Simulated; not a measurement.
# SiGe: the cost of one run

Method: DFT PBE+D3(BJ), scalar-relativistic, plane waves, PAW.

4 further runs of the same task are left out: 4 set aside as unsound or not needed.

**1. The structure to begin with**

It takes space group P3m1 (No. 156, trigonal). The conventional cell has a = 3.921 Å, b = 3.921 Å, c = 28.000 Å, α = 90.00°, β = 90.00°, γ = 120.00°. Si (site symmetry 3m) is surrounded by 3 Ge at 2.34 Å. Ge (site symmetry 3m) is surrounded by 3 Si at 2.34 Å.

Coordinates:

```cif
data_structure
_symmetry_space_group_name_H-M 'P3m1'
_symmetry_Int_Tables_number 156
_cell_length_a 3.9206
_cell_length_b 3.9206
_cell_length_c 28.0000
_cell_angle_alpha 90.000
_cell_angle_beta 90.000
_cell_angle_gamma 120.000
_cell_volume 372.72
loop_
_atom_site_label
_atom_site_type_symbol
_atom_site_symmetry_multiplicity
_atom_site_Wyckoff_symbol
_atom_site_fract_x
_atom_site_fract_y
_atom_site_fract_z
_atom_site_occupancy
Si1 Si 1 b 0.33333 0.66667 0.51050 1
Ge1 Ge 1 c 0.66667 0.33333 0.48950 1
```

This sheet was relaxed beforehand with the same method; its gap on the mesh is 0.01 eV.

**2. The grid**

Atoms count from 1 in the order of the input.

The upper layer of a bilayer is slid over the lower one; relaxed at each slide: the heights of all atoms; the origin of the map has Ge4 above Si1.

First coordinate, slide of the upper layer along the first cell vector, from Ge4 above Si1: 6 values from 0.000 to 0.833, periodic. Second coordinate, slide of the upper layer along the second cell vector, from Ge4 above Si1: 6 values from 0.000 to 0.833, periodic.

Relaxed at each point: the heights of all atoms. Points are written as (first, second).

The two vectors of the plane (Å): (3.921, 0.000, 0.000); (-1.960, 3.395, 0.000).

**3. The run at (0/6, 0/6) of the map's two axes**

File input.yaml:

```yaml
crystal:
  lattice:
    - [3.9205605378, 0.0, 0.0]
    - [-1.9602802689, 3.3953050228, 0.0]
    - [0.0, 0.0, 18.6764415326]
  atoms:
    - { symbol: Si, position: [0.3333333333, 0.6666666667, 0.2724405909] }
    - { symbol: Ge, position: [0.6666666667, 0.3333333333, 0.2409452567] }
    - { symbol: Si, position: [0.0, 1.0, 0.5234638256] }
    - { symbol: Ge, position: [0.3333333333, 0.6666666667, 0.4919684914] }
basis:
  ecutwfc: 420
kpoints:
  mp_grid: { grid: [9, 9, 1] }
hamiltonian:
  xc: pbe
  dispersion: d3bj
scf:
  occupations: { method: gaussian, width: 0.1 }
output:
  forces: true
  eigenvalues: true
relax:
  adjacent_minimum: "off"
  f_tol: 0.003
  max_steps: 20
  constraints: [{ site: 1 }, { sites: [0, 2, 3], fix: xy }]
efield:
  axis: 3
  dipole_correction: true
  ramp_width: 0.04
```

Launch:

```sh
dft run input.yaml --threads 1 --pin off --max-ram 3072MiB --backend cpu --events-out ev --progress --plain --runs-dir out
```

**Question.** How long does this run take on 1 thread of Arm Neoverse V1, shared host, and how much memory does it need?

About 67 s, with a peak of 0.41 GiB.
